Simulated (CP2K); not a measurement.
# CH2BCl2F (SMILES FB(Cl)CCl) at PM6

What is the energy change on altering one bond length of CH2BCl2F at PM6? 

Program for the calculation: CP2K 2026.2.

1 further run of the same task is left out (set aside as unsound or not needed).

**1. The system as given**

The species is CH2BCl2F (7 atoms), meant as a singlet with charge 0. SMILES: `FB(Cl)CCl`. Geometry: relaxed at PBE0-D4/def2-TZVP. This is one conformer, not always the lowest.

Bond lengths: F1–B2 1.315 Å, B2–Cl3 1.747 Å, B2–C4 1.569 Å, C4–Cl5 1.795 Å, C4–H6 1.089 Å, C4–H7 1.087 Å. Angles: F1–B2–Cl3 118.1°, F1–B2–C4 120.1°, Cl3–B2–C4 121.8°, B2–C4–Cl5 103.6°, B2–C4–H6 113.2°, B2–C4–H7 114.4°, Cl5–C4–H6 107.3°, Cl5–C4–H7 107.4°, H6–C4–H7 110.3°.

**2. The energy at PM6**

Input file molecule.xyz:

```xyz
7

F      1.449400    -0.768200     1.018700
B      0.354900    -0.746900     0.290100
Cl    -0.248500    -2.263700    -0.333500
C     -0.356700     0.616100    -0.021200
Cl     0.484700     1.203800    -1.493400
H     -0.209600     1.364300     0.756900
H     -1.413000     0.526600    -0.263300
```

Input file molecule.inp:

```
&GLOBAL
    PROJECT molecule
    RUN_TYPE ENERGY
    PRINT_LEVEL MEDIUM
&END
&FORCE_EVAL
    METHOD QS
    &DFT
        &QS
            METHOD PM6
            EPS_DEFAULT 1.0E-10
            &SE
                &COULOMB
                    CUTOFF [angstrom] 50
                    RC_RANGE [angstrom] 0
                &END
                &EXCHANGE
                    CUTOFF [angstrom] 50
                    RC_RANGE [angstrom] 0
                &END
            &END
        &END
        &POISSON
            PERIODIC NONE
            POISSON_SOLVER ANALYTIC
        &END
        &SCF
            SCF_GUESS ATOMIC
            EPS_SCF 1.0E-07
            MAX_SCF 50
            &OT
                MINIMIZER DIIS
                PRECONDITIONER FULL_ALL
            &END
            &OUTER_SCF
                EPS_SCF 1.0E-07
                MAX_SCF 10
            &END
        &END
        &PRINT
            &MOMENTS
                PERIODIC F
                REFERENCE COM
                MAX_MOMENT 1
            &END
            &MO_CUBES
                NLUMO 3
                NHOMO -1
                WRITE_CUBE F
            &END
            &HIRSHFELD OFF
            &END
        &END
    &END
    &SUBSYS
        &CELL
            ABC 18.9 19.6 18.5
            PERIODIC NONE
        &END
        &TOPOLOGY
            COORD_FILE_NAME molecule.xyz
            COORD_FILE_FORMAT XYZ
            &CENTER_COORDINATES
            &END
        &END
    &END
&END
```

The run is started by

```console
$ OMP_NUM_THREADS=1 cp2k.psmp molecule.inp > molecule.out
```

What it wrote:

```text
CP2K| version string:                                       CP2K version 2026.2
[...]
 GLOBAL| Method name                                                        CP2K
[...]
 GLOBAL| Run type                                                         ENERGY
[...]
                             - Atoms:                                          7
[...]
                             - Spherical basis functions:                     32
[...]
 Number of electrons:                                                         30
[...]
     1 OT DIIS     0.15E+00    0.0     0.25958985       -39.4129350558 -3.94E+01
[...]
    11 OT DIIS     0.15E+00    0.0     0.00000003       -43.6668225187 -1.85E-12
  *** SCF run converged in    11 steps ***
  Core-core repulsion energy [eV]:                           1890.74384143896555
  Core Hamiltonian energy [eV]:                             -1929.03922333479704
  Two-electron integral energy [eV]:                        -2299.87857491195336
  Electronic energy [eV]:                                   -3078.97851079077373
  Total energy [eV]:                                        -1188.23466935180818
  Atomic reference energy [eV]:                              1182.35562685431796
  Heat of formation [kcal/mol]:                              -135.57395146064064
[...]
 SE_DIPOLE| Moment [Debye]          1.37518173      -0.77345668      -0.98782701
 SE_DIPOLE| Derivative [a.u.]       0.00000000       0.00000000       0.00000000
 *** WARNING in qs_scf_post_se.F:140 :: Printing of MO cube files not ***
 *** implemented for Semi-Empirical method.                           ***
 ENERGY| Total FORCE_EVAL ( QS ) energy [hartree]            -43.666822518675971
[...]
```

Wall time 1.6 s (1 thread of AMD EPYC 7R32 (Zen 2), shared host); peak memory 0.19 GiB.

**3. The distorted shape**

Input file molecule.xyz:

```xyz
7

F      1.766298    -0.741349     1.091332
B      0.671798    -0.720049     0.362732
Cl     0.068398    -2.236849    -0.260868
C     -0.039802     0.642951     0.051432
Cl     0.801598     1.230651    -1.420768
H      0.107298     1.391151     0.829532
H     -1.413000     0.526600    -0.263300
```

Input file run.inp:

```
&FORCE_EVAL
 METHOD QS
 &DFT
  &QS
   METHOD PM6
   EPS_DEFAULT 1.0E-10
   &SE
    &COULOMB
     CUTOFF [angstrom] 50
     RC_RANGE [angstrom] 0
    &END COULOMB
    &EXCHANGE
     CUTOFF [angstrom] 50
     RC_RANGE [angstrom] 0
    &END EXCHANGE
   &END SE
  &END QS
  &POISSON
   PERIODIC NONE
   POISSON_SOLVER ANALYTIC
  &END POISSON
  &SCF
   SCF_GUESS ATOMIC
   EPS_SCF 1.0E-07
   MAX_SCF 50
   &OT
    MINIMIZER DIIS
    PRECONDITIONER FULL_ALL
   &END OT
   &OUTER_SCF
    EPS_SCF 1.0E-07
    MAX_SCF 10
   &END OUTER_SCF
  &END SCF
  # extra output
  &PRINT
   &MOMENTS
    PERIODIC F
    REFERENCE COM
    MAX_MOMENT 1
   &END MOMENTS
   &MO_CUBES
    NLUMO 3
    NHOMO -1
    WRITE_CUBE F
   &END MO_CUBES
   &HIRSHFELD OFF
   &END HIRSHFELD
  &END PRINT
 &END DFT
 &SUBSYS
  &CELL
   ABC 19.2 19.6 18.5
   PERIODIC NONE
  &END CELL
  &TOPOLOGY
   COORD_FILE_NAME molecule.xyz
   COORD_FILE_FORMAT XYZ
   &CENTER_COORDINATES
   &END CENTER_COORDINATES
  &END TOPOLOGY
 &END SUBSYS
&END FORCE_EVAL

&GLOBAL
 PROJECT_NAME run
 RUN_TYPE ENERGY
 PRINT_LEVEL MEDIUM
&END GLOBAL
```

The run is started by

```console
$ OMP_NUM_THREADS=1 cp2k.psmp -i run.inp -o run.out
```

What it wrote:

```text
CP2K| version string:                                       CP2K version 2026.2
[...]
 GLOBAL| Method name                                                        CP2K
[...]
 GLOBAL| Run type                                                         ENERGY
[...]
                             - Atoms:                                          7
[...]
                             - Spherical basis functions:                     32
[...]
 Number of electrons:                                                         30
[...]
     1 OT DIIS     0.15E+00    0.0     0.25552835       -39.6264458704 -3.96E+01
[...]
    11 OT DIIS     0.15E+00    0.0     0.00000004       -43.6324701530 -3.54E-12
  *** SCF run converged in    11 steps ***
  Core-core repulsion energy [eV]:                           1874.00402603201519
  Core Hamiltonian energy [eV]:                             -1926.76943300145422
  Two-electron integral energy [eV]:                        -2269.06897394537827
  Electronic energy [eV]:                                   -3061.30391997414335
  Total energy [eV]:                                        -1187.29989394212794
  Atomic reference energy [eV]:                              1182.35562685431796
  Heat of formation [kcal/mol]:                              -114.01751670571484
[...]
 SE_DIPOLE| Moment [Debye]          1.85242684      -0.80118344      -0.94652841
 SE_DIPOLE| Derivative [a.u.]       0.00000000       0.00000000       0.00000000
 *** WARNING in qs_scf_post_se.F:140 :: Printing of MO cube files not ***
 *** implemented for Semi-Empirical method.                           ***
 ENERGY| Total FORCE_EVAL ( QS ) energy [hartree]            -43.632470152967272
[...]
```

Run time: 1.6 s. Hardware: 1 thread of AMD EPYC 7R32 (Zen 2), shared host; peak memory 0.19 GiB.

**4. Results**

At PM6:

```
                                                         quantity            value
                                        first shape: total energy     -43.66682 Eh
                                       first shape: dipole moment           1.86 D
                                   first shape: heat of formation  -135.6 kcal/mol
                                    distorted shape: total energy     -43.63247 Eh
                                   distorted shape: dipole moment           2.23 D
                               distorted shape: heat of formation  -114.0 kcal/mol
energy change with the C4–H7 bond stretched from 1.087 to 1.414 Å         0.935 eV
```

With the C4–H7 bond stretched from 1.087 to 1.414 Å the energy rises by 0.93 eV (21.6 kcal/mol). The first shape isn't relaxed at this level, so the change isn't measured from a minimum.
